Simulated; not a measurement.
# RbTiCl3: one candidate structure

Aim: relax RbTiCl3 from this start, hexagonal perovskite (2H) type (P6_3/mmc, No. 194), and see where it ends.

Method: DFT PBEsol, scalar-relativistic, plane waves, PAW.

### 1 The starting structure

It takes space group P6_3/mmc (No. 194, hexagonal). Conventional cell: a = 7.064 Å, b = 7.064 Å, c = 6.035 Å, α = 90.00°, β = 90.00°, γ = 120.00°. Rb (site symmetry -6m2) has 12 Cl at 3.54 to 3.79 Å as nearest neighbours. Ti (site symmetry -3m) has 6 Cl at 2.34 Å as nearest neighbours. Cl (site symmetry mm2) has 2 Ti at 2.34 Å as nearest neighbours.

Coordinates:

```
CELL_PARAMETERS angstrom
7.06362 0.00000 0.00000
-3.53181 6.11727 0.00000
0.00000 0.00000 6.03481
ATOMIC_POSITIONS crystal
Rb 0.33333 0.66667 0.75000
Rb 0.66667 0.33333 0.25000
Ti 0.00000 0.00000 0.50000
Ti 0.00000 0.00000 0.00000
Cl 0.14600 0.29200 0.25000
Cl 0.85400 0.14600 0.75000
Cl 0.85400 0.70800 0.75000
Cl 0.14600 0.85400 0.25000
Cl 0.70800 0.85400 0.25000
Cl 0.29200 0.14600 0.75000
```

### 2 A first look at the start

The input, input.yaml:

```yaml
crystal:
  lattice:
    - [7.0636165343, 0.0, 0.0]
    - [-3.5318082672, 6.1172713613, 0.0]
    - [0.0, 0.0, 6.0348127052]
  atoms:
    - { symbol: Rb, position: [0.3333333333, 0.6666666667, 0.75] }
    - { symbol: Rb, position: [0.6666666667, 0.3333333333, 0.25] }
    - { symbol: Ti, position: [0.0, 0.0, 0.5], spin: 1.0 }
    - { symbol: Ti, position: [0.0, 0.0, 0.0], spin: 1.0 }
    - { symbol: Cl, position: [0.146, 0.2919999999, 0.25] }
    - { symbol: Cl, position: [0.854, 0.146, 0.75] }
    - { symbol: Cl, position: [0.854, 0.7080000001, 0.75] }
    - { symbol: Cl, position: [0.146, 0.854, 0.25] }
    - { symbol: Cl, position: [0.7080000001, 0.854, 0.25] }
    - { symbol: Cl, position: [0.2919999999, 0.146, 0.75] }
basis:
  ecutwfc: 420
kpoints:
  mp_grid: { grid: [3, 3, 4] }
hamiltonian:
  xc: pbesol
scf:
  occupations: { method: gaussian, width: 0.1 }
  lower_state_search: "off"
output:
  forces: true
  stress: true
  eigenvalues: true
  populations: true
magnetization:
  spin_polarized: true
```

Launch:

```sh
> dft run input.yaml --threads 1 --pin off --max-ram 2560MiB --backend cpu --events-out ev --progress --plain --runs-dir out
```

Log (excerpt; [...] marks lines left out):

```text
Warning: RAYON_NUM_THREADS=1 ignored (pool sized by the plan → 1); use --threads N
[...]
Pseudopotentials: kind: paw
Pseudopotential: Rb, paw, valence charge 9, recommended cutoff 420 eV (normal), Rb.paw
Pseudopotential: Ti, paw, valence charge 12, recommended cutoff 420 eV (normal), Ti.paw
Pseudopotential: Cl, paw, valence charge 7, recommended cutoff 420 eV (normal), Cl.paw
Functional definition: PBEsol
[...]
Crystal: 10 atoms, lattice volume = 260.765 Å³
Basis set: ecut = 420 eV, 5127 PW (Γ), exchange–correlation on 96×96×90 points (8 copies of the dense FFT grid, shifted against one another)
Bands: 53, of which v1, the nominal top of the filled ones, is band 42 counted from 1 (41 counted from 0)
Symmetry: 24 space group operations
Space group: P63/mmc (ITA 194), of the structure as read, at distance tolerance 6.4e-5 Å
Magnetic group: BNS 194.263 (UNI 1493), of the structure as read, at distance tolerance 6.4e-5 Å
k-points: 9 of 36
[...]
Starting moments: Σ|m| = 2 μB on 2 of 10 sites
[...]
SCF iter   1: F=—  HF=-17772.486174 eV  |F-HF|=—  |Δ(HF+E_count)|=         —  Δρ=5.70e-2 (↑5.70e-2 ↓5.01e-2)  dr2=6.27e1  dr2_m=1.42e-1  M=2.461 μB ∫|m|=2.579 μB  β_m=1.00  ethr=3.10e-3  ⟨swp⟩=8.5  Hψ=4262  notcnv=0
[...]
spin=Collinear: Kerker preconditioning applied to the charge; magnetization (m = ρ↑ − ρ↓) channel mixes plain (no charge-response kernel on spin).
[...]
SCF converged after 15 iterations
Magnetization: 2.5017 μB (43.2508 up, 40.7492 down)
Absolute magnetization: 2.6410 μB (∫|ρ↑−ρ↓|, with the PAW one-centre terms)
Spin contamination: 0.0084 ħ² per cell (⟨S²⟩ above its minimum at these occupations)
[...]
Free energy (F): -17762.310342 eV
[...]
E sigma→0 (E₀):  -17762.293118 eV
Entropy (-TS):   -0.034448 eV (-3.445 meV/atom)
Fermi energy:    7.397144 eV
[...]
--- Forces (eV/Å), atoms counted from 1 ---
  atom   1  Rb     0.00000000    -0.00000000     0.00000000
  atom   2  Rb    -0.00000000     0.00000000    -0.00000000
  atom   3  Ti     0.00000000     0.00000000    -0.00000000
  atom   4  Ti    -0.00000000    -0.00000000     0.00000000
  atom   5  Cl    -0.00000000     1.89337726    -0.00000000
  atom   6  Cl    -1.63971281     0.94668863    -0.00000000
  atom   7  Cl     0.00000000    -1.89337726     0.00000000
  atom   8  Cl     1.63971281    -0.94668863     0.00000000
[...]
--- Stress (GPa, compression-positive) ---
        4.878816      -0.000000       0.000000
       -0.000000       4.878816       0.000000
        0.000000       0.000000       5.110290
  P = ⅓ Tr σ = 4.9560 GPa (49.560 kbar)
--- Band table (eV; the first three rows and the last of 18) ---
[...]
--- Löwdin populations: 10 sites ---
  site symbol       q [e]    m [muB]
     0     Rb      8.2349     0.0115
     1     Rb      8.2349     0.0115
     2     Ti     11.4841     1.1972
     3     Ti     11.4841     1.1972
     4     Cl      7.3441    -0.0107
     5     Cl      7.3441    -0.0107
     6     Cl      7.3441    -0.0107
     7     Cl      7.3441    -0.0107
     8     Cl      7.3441    -0.0107
     9     Cl      7.3441    -0.0107
  spilling = 0.005925 (of n_electrons = 84.000000)
```

It took 35 s on 1 thread of Arm Neoverse V2, shared host; peak memory 0.62 GiB.

By site:

```csv
atom,moment in the atom's sphere (μB),Löwdin electrons
Rb1,0.01,8.23
Rb2,0.01,8.23
Ti3,0.85,11.48
Ti4,0.85,11.48
Cl5,0.00,7.34
Cl6,0.00,7.34
Cl7,0.00,7.34
Cl8,0.00,7.34
Cl9,0.00,7.34
Cl10,0.00,7.34
```

The Löwdin counts miss 0.50 of the 84 electrons, which the atomic orbitals do not span, so they are no charges.

Read-out: pressure 5.0 GPa, largest force 1.89 eV/Å, gap on this mesh none (metal). With stress or forces this large, a rough relaxation on a coarse mesh goes ahead of the careful one.

### 3 Rough relaxation on the coarse mesh

Edit input.yaml of step 2 so:

```diff
@@ -8,4 +8,4 @@
     - { symbol: Rb, position: [0.6666666667, 0.3333333333, 0.25] }
-    - { symbol: Ti, position: [0.0, 0.0, 0.5], spin: 1.0 }
-    - { symbol: Ti, position: [0.0, 0.0, 0.0], spin: 1.0 }
+    - { symbol: Ti, position: [0.0, 0.0, 0.5], spin: 0.93 }
+    - { symbol: Ti, position: [0.0, 0.0, 0.0], spin: 0.93 }
     - { symbol: Cl, position: [0.146, 0.2919999999, 0.25] }
@@ -32 +32,6 @@
   spin_polarized: true
+relax:
+  adjacent_minimum: "off"
+  f_tol: 0.04
+  max_steps: 70
+  cell: { stress_tol: 0.4 }
```

Launch:

```sh
> dft run input.yaml --threads 1 --pin off --max-ram 2560MiB --backend cpu --events-out ev --progress --plain --runs-dir out
```

Log:

```text
Warning: RAYON_NUM_THREADS=1 ignored (pool sized by the plan → 1); use --threads N
Engine: dft, aarch64-unknown-linux-gnu
Pseudopotentials: kind: paw
Pseudopotential: Rb, paw, valence charge 9, recommended cutoff 420 eV (normal), Rb.paw
Pseudopotential: Ti, paw, valence charge 12, recommended cutoff 420 eV (normal), Ti.paw
Pseudopotential: Cl, paw, valence charge 7, recommended cutoff 420 eV (normal), Cl.paw
Functional definition: PBEsol
  exchange = pbesol_x
  correlation = pbesol_c
Crystal: 10 atoms, lattice volume = 260.765 Å³
Basis set: ecut = 420 eV, 5127 PW (Γ), exchange–correlation on 96×96×90 points (8 copies of the dense FFT grid, shifted against one another)
Bands: 53, of which v1, the nominal top of the filled ones, is band 42 counted from 1 (41 counted from 0)
Symmetry: 24 space group operations
Space group: P63/mmc (ITA 194), of the structure as read, at distance tolerance 6.4e-5 Å
Magnetic group: BNS 194.263 (UNI 1493), of the structure as read, at distance tolerance 6.4e-5 Å
k-points: 9 of 36
Non-local potential: Rb, projectors of the file, l = 0: 3, l = 1: 2, l = 2: 2
Non-local potential: Ti, projectors of the file, l = 0: 3, l = 1: 2, l = 2: 3, l = 3: 1
Non-local potential: Cl, projectors of the file, l = 0: 2, l = 1: 2, l = 2: 2
PAW form: soft (Blöchl's): semilocal exchange-correlation on the pseudo side does not see the compensation charge
PAW frozen core: Rb, regenerated for the run's functional, and the local potential with it (the file was generated under x = pbe(κ = 0.804, μ = 0.2195149727645171), c = pbe(β = 0.06672455060314922))
PAW frozen core: Ti, regenerated for the run's functional, and the local potential with it (the file was generated under x = pbe(κ = 0.804, μ = 0.2195149727645171), c = pbe(β = 0.06672455060314922))
PAW frozen core: Cl, regenerated for the run's functional, and the local potential with it (the file was generated under x = pbe(κ = 0.804, μ = 0.2195149727645171), c = pbe(β = 0.06672455060314922))
PAW one-centre angular grid: Rb, 110 points (default); XC on 64 Gauss nodes
PAW one-centre angular grid: Ti, 590 points (default); XC on 64 Gauss nodes
PAW one-centre angular grid: Cl, 110 points (default); XC on 64 Gauss nodes
Initial density: superposition of atomic densities (chi_scale 0.1, normalization cell, long waves kept (reshape's long-wave potential 0.01 eV rms))
Starting moments: Σ|m| = 1.86 μB on 2 of 10 sites
Initial wavefunctions: pseudopotential atomic-orbital guess
Functional: x = pbesol(κ = 0.804, μ = 0.12345679012345678), c = pbesol(β = 0.046)
SCF iter   1: F=—  HF=-17772.482411 eV  |F-HF|=—  |Δ(HF+E_count)|=         —  Δρ=5.64e-2 (↑5.64e-2 ↓5.08e-2)  dr2=6.30e1  dr2_m=1.16e-1  M=2.228 μB ∫|m|=2.353 μB  β_m=1.00  ethr=3.10e-3  ⟨swp⟩=8.5  Hψ=4259  notcnv=0
preconditioner: auto → Kerker (q_TF=auto, 2.259 Å⁻¹)  [metal: Δε(μ)=0.032 eV  Ē_g=9.394 eV  σ=0.100 eV  W_gap=0.18  n_scr=46 (ndim 8)  ℏωp=18.4 eV  f_vac=0.007  D(μ)=10.64/eV (n_scr^D=82)]
spin=Collinear: Kerker preconditioning applied to the charge; magnetization (m = ρ↑ − ρ↓) channel mixes plain (no charge-response kernel on spin).
SCF iter   2: F=—  HF=-17764.373724 eV  |F-HF|=—  |Δ(HF+E_count)|=    8.11e0  Δρ=1.87e-2 (↑1.87e-2 ↓1.56e-2)  dr2=8.33e0  dr2_m=4.42e-2  M=2.500 μB ∫|m|=2.605 μB  β_m=1.00  ethr=3.10e-3  ⟨swp⟩=3.6  Hψ=2189  notcnv=0  defer=60
SCF iter   3: F=—  HF=-17762.994063 eV  |F-HF|=—  |Δ(HF+E_count)|=    1.38e0  Δρ=1.01e-2 (↑1.01e-2 ↓8.87e-3)  dr2=2.41e0  dr2_m=9.36e-3  M=2.501 μB ∫|m|=2.637 μB  β_m=1.00  ethr=3.10e-3  ⟨swp⟩=3.2  Hψ=1659  notcnv=0  defer=63
SCF iter   4: F=—  HF=-17762.327566 eV  |F-HF|=—  |Δ(HF+E_count)|=   6.66e-1  Δρ=6.33e-3 (↑6.33e-3 ↓4.85e-3)  dr2=4.03e-1  dr2_m=4.11e-3  M=2.502 μB ∫|m|=2.631 μB  β_m=0.30  ethr=2.87e-3  ⟨swp⟩=3.1  Hψ=1777  notcnv=0  defer=74
SCF iter   5: F=—  HF=-17762.283931 eV  |F-HF|=—  |Δ(HF+E_count)|=   4.36e-2  Δρ=2.72e-3 (↑2.71e-3 ↓2.72e-3)  dr2=8.26e-2  dr2_m=3.72e-4  M=2.504 μB ∫|m|=2.643 μB  β_m=1.00  ethr=4.79e-4  ⟨swp⟩=3.0  Hψ=1930  notcnv=0  defer=70
SCF iter   6: F=—  HF=-17762.304306 eV  |F-HF|=—  |Δ(HF+E_count)|=   2.04e-2  Δρ=2.66e-3 (↑2.66e-3 ↓2.22e-3)  dr2=8.24e-2  dr2_m=2.10e-4  M=2.504 μB ∫|m|=2.654 μB  β_m=1.00  ethr=9.83e-5  ⟨swp⟩=2.1  Hψ=1509  notcnv=0  defer=72
SCF iter   7: F=—  HF=-17762.306113 eV  |F-HF|=—  |Δ(HF+E_count)|=   1.81e-3  Δρ=1.48e-3 (↑1.48e-3 ↓7.16e-4)  dr2=1.32e-2  dr2_m=5.67e-4  M=2.502 μB ∫|m|=2.643 μB  β_m=0.30  ethr=9.80e-5  ⟨swp⟩=2.1  Hψ=1768  notcnv=0  defer=72
SCF iter   8: F=—  HF=-17762.308910 eV  |F-HF|=—  |Δ(HF+E_count)|=   2.80e-3  Δρ=9.20e-4 (↑9.20e-4 ↓5.04e-4)  dr2=6.78e-3  dr2_m=1.73e-4  M=2.502 μB ∫|m|=2.644 μB  β_m=0.30  ethr=1.58e-5  ⟨swp⟩=2.7  Hψ=1736  notcnv=0  defer=70
SCF iter   9: F=—  HF=-17762.309214 eV  |F-HF|=—  |Δ(HF+E_count)|=   3.04e-4  Δρ=3.43e-4 (↑3.22e-4 ↓3.43e-4)  dr2=1.58e-3  dr2_m=5.77e-6  M=2.502 μB ∫|m|=2.646 μB  β_m=0.30  ethr=8.08e-6  ⟨swp⟩=2.0  Hψ=1762  notcnv=0  defer=70
SCF iter  10: F=—  HF=-17762.309731 eV  |F-HF|=—  |Δ(HF+E_count)|=   5.18e-4  Δρ=1.37e-4 (↑1.37e-4 ↓1.07e-4)  dr2=1.01e-4  dr2_m=1.56e-5  M=2.502 μB ∫|m|=2.645 μB  β_m=0.30  ethr=1.88e-6  ⟨swp⟩=2.0  Hψ=1568  notcnv=0  defer=70
Mixer restart at iter 10: flushing history
spin-set hold released at iteration 10 (site moments contracting): the magnetisation degrees of freedom join the quasi-Newton model from the next iteration; the mixer history was flushed
SCF iter  11: F=—  HF=-17762.309942 eV  |F-HF|=—  |Δ(HF+E_count)|=   2.11e-4  Δρ=1.09e-4 (↑1.09e-4 ↓8.07e-5)  dr2=7.18e-5  dr2_m=9.50e-6  M=2.502 μB ∫|m|=2.645 μB  β_m=0.65  ethr=1.20e-7  ⟨swp⟩=1.7  Hψ=896  notcnv=0  defer=70
SCF iter  12: F=—  HF=-17762.310330 eV  |F-HF|=—  |Δ(HF+E_count)|=   3.89e-4  Δρ=2.30e-5 (↑2.19e-5 ↓2.30e-5)  dr2=1.61e-5  dr2_m=1.42e-7  M=2.502 μB ∫|m|=2.644 μB  β_m=0.82  ethr=8.54e-8  ⟨swp⟩=2.0  Hψ=1663  notcnv=0  defer=70
SCF iter  13: F=—  HF=-17762.310340 eV  |F-HF|=—  |Δ(HF+E_count)|=   9.61e-6  Δρ=1.86e-5 (↑1.86e-5 ↓1.33e-5)  dr2=5.76e-6  dr2_m=4.49e-8  M=2.502 μB ∫|m|=2.644 μB  β_m=0.91  ethr=1.92e-8  ⟨swp⟩=2.7  Hψ=1521  notcnv=0  defer=70
SCF iter  14: F=—  HF=-17762.310342 eV  |F-HF|=—  |Δ(HF+E_count)|=   1.61e-6  Δρ=5.03e-6 (↑5.03e-6 ↓4.44e-6)  dr2=4.68e-7  dr2_m=2.03e-8  M=2.502 μB ∫|m|=2.644 μB  β_m=0.95  ethr=6.86e-9  ⟨swp⟩=2.0  Hψ=1413  notcnv=0  defer=70
SCF iter  15: F=-17762.310342 eV  HF=-17762.310342 eV  |F-HF|=3.72e-8  |Δ(HF+E_count)|=   1.82e-7  Δρ=1.36e-6 (↑1.36e-6 ↓1.34e-6)  dr2=3.25e-8  dr2_m=1.03e-9  M=2.502 μB ∫|m|=2.644 μB  ethr=1.19e-10  ⟨swp⟩=13.0  Hψ=4799  notcnv=0
SCF 1 converged in 15 iterations: F = -17762.310342 eV  dr2 = 3.25e-8
relax step   1: F+E_penalty+E_count = -17762.31034182 eV  Δ(F+E_penalty+E_count) = +0.000e0 eV  max|allowed force component| = 1.893e0 eV/Å  Δτ_max = 0.0000 Å  P = +4.956 GPa  Ω = 260.765 Å³  (15 SCF iters, dr2 threshold 1.00e-7 eV, accepted)
[... from here on, the SCF cycles and remarks between the steps are left out ...]
relax step   2: F+E_penalty+E_count = -17763.18930893 eV  Δ(F+E_penalty+E_count) = -8.790e-1 eV  max|allowed force component| = 5.778e-1 eV/Å  Δτ_max = 0.1452 Å  P = +1.123 GPa  Ω = 253.444 Å³  energy of the carried Pulay correction = +2.336e-4 eV  (7 SCF iters, dr2 threshold 1.00e-6 eV, accepted)
relax step   3: F+E_penalty+E_count = -17763.46479275 eV  Δ(F+E_penalty+E_count) = -2.755e-1 eV  max|allowed force component| = 9.860e-2 eV/Å  Δτ_max = 0.0916 Å  P = -0.024 GPa  Ω = 245.329 Å³  energy of the carried Pulay correction = +5.005e-4 eV  (8 SCF iters, dr2 threshold 1.00e-6 eV, accepted)
relax step   4: F+E_penalty+E_count = -17763.51139192 eV  Δ(F+E_penalty+E_count) = -4.660e-2 eV  max|allowed force component| = 3.088e-1 eV/Å  Δτ_max = 0.0543 Å  P = -0.217 GPa  Ω = 239.431 Å³  energy of the carried Pulay correction = +7.000e-4 eV  (8 SCF iters, dr2 threshold 1.00e-6 eV, accepted)
relax step   5: F+E_penalty+E_count = -17763.53900487 eV  Δ(F+E_penalty+E_count) = -2.761e-2 eV  max|allowed force component| = 7.987e-2 eV/Å  Δτ_max = 0.0382 Å  P = +0.892 GPa  Ω = 238.855 Å³  energy of the carried Pulay correction = +7.197e-4 eV  (7 SCF iters, dr2 threshold 1.00e-6 eV, accepted)
relax step   6: F+E_penalty+E_count = -17763.55320394 eV  Δ(F+E_penalty+E_count) = -1.420e-2 eV  max|allowed force component| = 1.050e-2 eV/Å  Δτ_max = 0.0062 Å  P = +0.055 GPa  Ω = 244.214 Å³  energy of the carried Pulay correction = +5.379e-4 eV  (7 SCF iters, dr2 threshold 1.00e-6 eV, accepted)
relax step   7: F+E_penalty+E_count = -17763.55276213 eV  Δ(F+E_penalty+E_count) = +4.418e-4 eV  max|allowed force component| = 1.037e-2 eV/Å  Δτ_max = 0.0000 Å  P = +0.055 GPa  Ω = 244.214 Å³  stress off target by 9.78e-2 GPa  SCF on the basis re-selected at this cell (its energy is not comparable with the rows above)  (5 SCF iters)
basis re-selected at this cell: Δ(F+E_penalty+E_count) = +4.418e-4 eV, ΔP = +0.000 GPa vs the last step (what re-selecting the basis moved, of the pressure what is left beyond the Pulay correction that the steps carried, after the strain that the cell walked since its last selection, with what the two solves' SCF thresholds leave and, on support functions, any second-order correction that the steps lacked; it is no measure of the basis error at this ecutwfc). The dense FFT grid was sized anew with the basis: this SCF ran on 48×48×40 points, the steps before it on 48×48×45, so part of this shift can come from that change (see relax.cell in the input reference). This SCF's stress stands 9.78e-2 GPa from its target on what of the cell is left free (relax.cell.stress_tol is 4.00e-1 GPa) and its largest allowed force component is 1.04e-2 eV/Å (relax.f_tol is 4.00e-2 eV/Å): within both
SCF converged after 5 iterations
Magnetization: 2.5000 μB (43.2500 up, 40.7500 down)
Absolute magnetization: 2.6057 μB (∫|ρ↑−ρ↓|, with the PAW one-centre terms)
Spin contamination: 0.0061 ħ² per cell (⟨S²⟩ above its minimum at these occupations)
Per-site moments (μB) at R_I (Å): [(0.003146894060021552, 1.4207624538121113), (0.003146894060021574, 1.4207624538121113), (0.8602431774443527, 1.021934592959035), (0.8602431774443532, 1.021934592959035), (0.017854082535434378, 1.0219345929590358), (0.017854082535434492, 1.021934592959035), (0.01785408253543438, 1.0219345929590353), (0.017854082535434423, 1.021934592959035), (0.017854082535434378, 1.0219345929590353), (0.017854082535434385, 1.0219345929590358)]
Free energy (F): -17763.552762 eV
Harris-Foulkes:  -17763.552762 eV  (|F-HF|=3.64e-12)
Internal energy: -17763.527556 eV  (E = F + TS)
E sigma→0 (E₀):  -17763.540159 eV
Entropy (-TS):   -0.025206 eV (-2.521 meV/atom)
Fermi energy:    7.509421 eV
--- Per-component energies (eV) ---
  E_band       = -665.147594
  E_kinetic    = 1903.223729
  E_local      = -5693.735459  (includes V_loc(G=0)·N_el)
  E_nonlocal   = 546.934462
  E_hartree    = 2115.438102
  E_xc         = -1090.327873
  E_vxc        = -1247.367210  (∫ρ·V_xc dr)
  E_paw        = -11037.322207  (= ΣΔE_a)
  E_vpaw       = -405.082245  (= ΣTr[D̂ρ^β])
  E_aug_tail   = 0.000774  (compensation charges beyond the density's cutoff)
  E_ewald      = -4508.735787
  E_core_change = 0.996703  (= ΣΔE_core)
  E_smearing   = -0.025206  (= −TS)
  E_closure    = -0.000000  (closes the sum)
  Σ components = -17763.552762   (vs F -17763.552762, Δ=0.00e0)
--- Forces (eV/Å), atoms counted from 1 ---
  atom   1  Rb     0.00000000     0.00000000     0.00000000
  atom   2  Rb    -0.00000000     0.00000000    -0.00000000
  atom   3  Ti     0.00000000     0.00000000     0.00000000
  atom   4  Ti    -0.00000000    -0.00000000    -0.00000000
  atom   5  Cl     0.00000000    -0.01036773    -0.00000000
  atom   6  Cl     0.00897872    -0.00518387    -0.00000000
  atom   7  Cl    -0.00000000     0.01036773     0.00000000
  atom   8  Cl    -0.00897872     0.00518387     0.00000000
  atom   9  Cl     0.00897872     0.00518387     0.00000000
  atom  10  Cl    -0.00897872    -0.00518387    -0.00000000
  max |Σ_I F_I| component: 2.60e-18 eV/Å
--- Stress (GPa, compression-positive) ---
        0.097836      -0.000000      -0.000000
       -0.000000       0.097836       0.000000
       -0.000000       0.000000      -0.029877
  P = ⅓ Tr σ = 0.0553 GPa (0.553 kbar)
--- Band table (eV; the first three rows and the last of 18) ---
  k-point 0 ↑: bands = ["-50.1922", "-50.1109", "-26.7554", "-26.7240", "-26.7240", "-26.6331", "-26.6331", "-26.1197", "-20.5477", "-20.5405", "-10.1042", "-9.4664", "-9.4664", "-9.3421", "-9.3421", "-9.3125", "-4.7383", "-4.7248", "-4.7248", "-4.6608", "-4.6370", "-4.6370", "-0.0172", "0.5988", "1.1150", "1.1861", "1.1861", "1.6874", "1.6874", "1.8740", "1.8740", "2.1875", "2.1875", "2.2037", "2.2037", "2.6307", "3.1325", "3.1325", "3.3819", "3.6110", "5.6737", "6.9215", "6.9215", "7.9853", "7.9853", "8.8491", "8.8491", "9.1674", "9.4535", "9.6778", "9.6778", "10.5511", "11.4963"]
[... 3 lines left out ...]
--- Relaxed structure (6 steps of the walk, 6 accepted, 1 SCFs on fresh bases) ---
  F+E_penalty+E_count = -17763.55276213 eV   max|allowed force component| = 1.037e-2 eV/Å   (the final SCF, on the basis selected at the relaxed cell)
  cell:  # Å, volume = 244.2136 Å³
    - [7.1596748001945185, 2.926021272572151e-11, 2.8391616349834325e-34]
    - [-3.5798374001225994, 6.200460259789097, 1.333313579021137e-33]
    - [-1.2128212667893687e-34, 1.4553855201472429e-33, 5.501139541689087]
  atoms:
    - { symbol: Rb, position: [0.33333333333333337, 0.6666666666666669, 0.75] }
    - { symbol: Rb, position: [0.6666666666666667, 0.33333333333333337, 0.25] }
    - { symbol: Ti, position: [2.544749578744498e-19, 1.0492385382361536e-18, 0.5] }
    - { symbol: Ti, position: [2.5447495787444917e-19, 1.0492385382361536e-18, -1.4042012849880149e-34] }
    - { symbol: Cl, position: [0.16616733580454737, 0.33233467160909497, 0.25] }
    - { symbol: Cl, position: [0.8338326641954528, 0.1661673358045474, 0.75] }
    - { symbol: Cl, position: [0.8338326641954528, 0.6676653283909053, 0.75] }
    - { symbol: Cl, position: [0.1661673358045473, 0.8338326641954527, 0.25] }
    - { symbol: Cl, position: [0.6676653283909053, 0.8338326641954528, 0.25] }
    - { symbol: Cl, position: [0.3323346716090948, 0.16616733580454734, 0.75] }
--- Löwdin populations: 10 sites ---
  site symbol       q [e]    m [muB]
     0     Rb      8.2599     0.0124
     1     Rb      8.2599     0.0124
     2     Ti     11.3381     1.1444
     3     Ti     11.3381     1.1444
     4     Cl      7.3995     0.0157
     5     Cl      7.3995     0.0157
     6     Cl      7.3995     0.0157
     7     Cl      7.3995     0.0157
     8     Cl      7.3995     0.0157
     9     Cl      7.3995     0.0157
  spilling = 0.004841 (of n_electrons = 84.000000)
```

It took 2.6 min on 1 thread of Arm Neoverse V2, shared host; peak memory 0.64 GiB.

Step by step:

| step | energy from step 1 (eV/cell) | largest force component (eV/Å) | pressure (GPa) | volume (Å³) |
| --- | --- | --- | --- | --- |
| 1 | 0.0000 | 1.8934 | 4.96 | 260.76 |
| 2 | -0.8790 | 0.5778 | 1.12 | 253.44 |
| 3 | -1.1545 | 0.0986 | -0.02 | 245.33 |
| 4 | -1.2010 | 0.3088 | -0.22 | 239.43 |
| 5 | -1.2287 | 0.0799 | 0.89 | 238.85 |
| 6 | -1.2429 | 0.0105 | 0.06 | 244.21 |
| 7 | -1.2424 | 0.0104 | 0.06 | 244.21 |

Step 1 is the start. Step 7 repeats the geometry before it on a plane-wave basis chosen anew for that cell, so its energy need not be comparable with the rows above.

|  | before | after | change |
| --- | --- | --- | --- |
| a (Å) | 7.064 | 7.160 | +1.4 % |
| b (Å) | 7.064 | 7.160 | +1.4 % |
| c (Å) | 6.035 | 5.501 | -8.8 % |
| volume (Å³/atom) | 26.08 | 24.42 | -6.3 % |
| shortest distance (Å) | 2.338 | 2.477 | +6.0 % |
| space group (0.01 Å) | P6_3/mmc | P6_3/mmc | same |

The run keeps the 24 symmetry operations of the start, so it could not have lowered the symmetry.

By site:

```csv
atom,moment in the atom's sphere (μB),Löwdin electrons
Rb1,0.00,8.26
Rb2,0.00,8.26
Ti3,0.86,11.34
Ti4,0.86,11.34
Cl5,0.02,7.40
Cl6,0.02,7.40
Cl7,0.02,7.40
Cl8,0.02,7.40
Cl9,0.02,7.40
Cl10,0.02,7.40
```

The Löwdin counts miss 0.41 of the 84 electrons, which the atomic orbitals do not span, so they are no charges.

[end of part 1 of 2]
